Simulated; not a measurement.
# B3LYP/STO-3G run of BHF2 (SMILES FBF)

Aim: the electronic atomisation energy of BHF2 at B3LYP/STO-3G, from 4 runs. 

The calculation is run with an electronic-structure code.

54 further runs of the same task are left out: 1 that didn't finish, 53 set aside as unsound or not needed.

### 1 The system as given

BHF2 has 4 atoms, charge 0, and is taken as a singlet. SMILES: `FBF`. The shape is that of a PBE0-D4/def2-TZVP optimisation.

Bond lengths: F1–B2 1.313 Å, B2–F3 1.313 Å, B2–H4 1.191 Å. Angles: F1–B2–F3 118.1°, F1–B2–H4 121.0°, F3–B2–H4 121.0°.

### 2 A single-point energy at B3LYP/STO-3G

in.yaml

```yaml
crystal:
  periodic: [false, false, false]
  atoms:
    - {symbol: F, position_ang: [1.154300, 0.456900, -0.361900]}
    - {symbol: B, position_ang: [-0.001900, -0.031000, 0.025200]}
    - {symbol: F, position_ang: [-1.095400, 0.528700, -0.438900]}
    - {symbol: H, position_ang: [-0.057000, -0.954600, 0.775600]}
basis:
  gaussian:
    orbitals: STO-3G
accuracy: high
magnetization:
  spin_polarized: false
  initial_magnetization: 0
hamiltonian:
  xc: {name: B3LYP}
```

Run with:

```
$ dft run in.yaml --threads 1 --pin off --max-ram 2610MiB --events-out events.jsonl --progress --plain --runs-dir runs
```

Output:

```text
Warning: RAYON_NUM_THREADS=1 ignored (pool sized by the plan → 1); use --threads N
Functional definition: B3LYP
  name "B3LYP"
  parameter a0 = 0.2
  parameter ax = 0.72
  parameter ac = 0.81
  exchange = (1 - a0 - ax)*slater_x + ax*b88_x + a0*exact_x
  correlation = (1 - ac)*vwn_rpa_c + ac*lyp_c
272 factors; integrals over basis functions are off by at most 4.3e-8 eV
mean field evaluation 1: about -6040.9221 eV, gradient 1.4e1 eV
mean field evaluation 2: about -6040.9288 eV, gradient 1.5e1 eV
mean field evaluation 4: about -6041.5735 eV, gradient 1.4e-1 eV
mean field evaluation 8: about -6041.5497 eV, gradient 7.4e-4 eV
mean field -6041.54965930 eV, -222.0228548698 hartree, gradient 3.1e-8 eV, S^2 0.000000; 0 other end points of the search recorded, 0 dependent functions left out
reference -6041.54967818 eV, -222.0228555638 hartree; 12, 12 occupied and 4, 4 virtual orbitals, 272 factors
Total energy: -6041.54967818 eV, -222.0228555638 hartree
```

Run time: 0.58 s. Hardware: 1 thread of Intel Xeon Platinum 8488C (Sapphire Rapids), shared host.

### 3 The B atom at the same level

run.yaml

```yaml
crystal:
  periodic: [false, false, false]
  atoms:
    - {symbol: B, position_ang: [0.000000, 0.000000, 0.000000]}
basis:
  gaussian:
    orbitals: STO-3G
total_charge: 0
magnetization:
  spin_polarized: true
  initial_magnetization: 1
hamiltonian:
  xc: {name: B3LYP}
accuracy: high
```

Run with:

```
$ dft run run.yaml --threads 1 --pin off --max-ram 2610MiB --events-out events.jsonl --progress --plain --runs-dir runs
```

Output:

```text
Warning: RAYON_NUM_THREADS=1 ignored (pool sized by the plan → 1); use --threads N
Functional definition: B3LYP
  name "B3LYP"
  parameter a0 = 0.2
  parameter ax = 0.72
  parameter ac = 0.81
  exchange = (1 - a0 - ax)*slater_x + ax*b88_x + a0*exact_x
  correlation = (1 - ac)*vwn_rpa_c + ac*lyp_c
15 factors; integrals over basis functions are off by at most 8.9e-10 eV
mean field evaluation 1: about -660.7343 eV, gradient 3.1e-7 eV
mean field evaluation 2: about -660.7343 eV, gradient 1.8e-6 eV
mean field evaluation 4: about -660.7343 eV, gradient 1.9e-7 eV
mean field evaluation 8: about -660.7343 eV, gradient 0.0e0 eV
mean field -660.73430840 eV, -24.2815379718 hartree, gradient 0.0e0 eV, S^2 0.750000; 0 other end points of the search recorded, 0 dependent functions left out
reference -660.73432618 eV, -24.2815386251 hartree; 3, 2 occupied and 2, 3 virtual orbitals, 15 factors
Total energy: -660.73432618 eV, -24.2815386251 hartree
```

It took 0.16 s on 1 thread of Intel Xeon Platinum 8488C (Sapphire Rapids), shared host.

### 4 The F atom, same level

molecule.yaml

```yaml
crystal:
  periodic: [false, false, false]
  atoms:
    - symbol: F
      position_ang: [0.000000, 0.000000, 0.000000]
basis:
  gaussian: {orbitals: STO-3G}
magnetization: {spin_polarized: true, initial_magnetization: 1}
hamiltonian: {xc: {name: B3LYP}}
accuracy: high
```

Run the same way, it converges to -98.26898 Eh (log not shown).

### 5 The H atom at the same level

input.yaml

```yaml
crystal:
  periodic: [false, false, false]
  atoms:
    - {symbol: H, position_ang: [0.000000, 0.000000, 0.000000]}
basis:
  gaussian:
    orbitals: STO-3G
magnetization:
  spin_polarized: true
  initial_magnetization: 1
hamiltonian:
  xc: {name: B3LYP}
accuracy: high
```

Run the same way, it converges to -0.46753 Eh (log not shown).

### 6 What came out

Level: B3LYP/STO-3G.

| quantity | value |
| --- | --- |
| molecule: total energy | -222.02286 Eh |
| B atom: total energy | -24.28154 Eh |
| B atom: ⟨S²⟩ | 0.750 |
| F atom: total energy | -98.26898 Eh |
| F atom: ⟨S²⟩ | 0.750 |
| H atom: total energy | -0.46753 Eh |
| H atom: ⟨S²⟩ | 0.750 |
| electronic atomisation energy | 20.023 eV |

Taking the molecule apart into free atoms costs 20.02 eV (1932 kJ/mol), before zero-point energy and without spin-orbit coupling. In a minimal basis such a difference can be off by several eV, whatever the method.
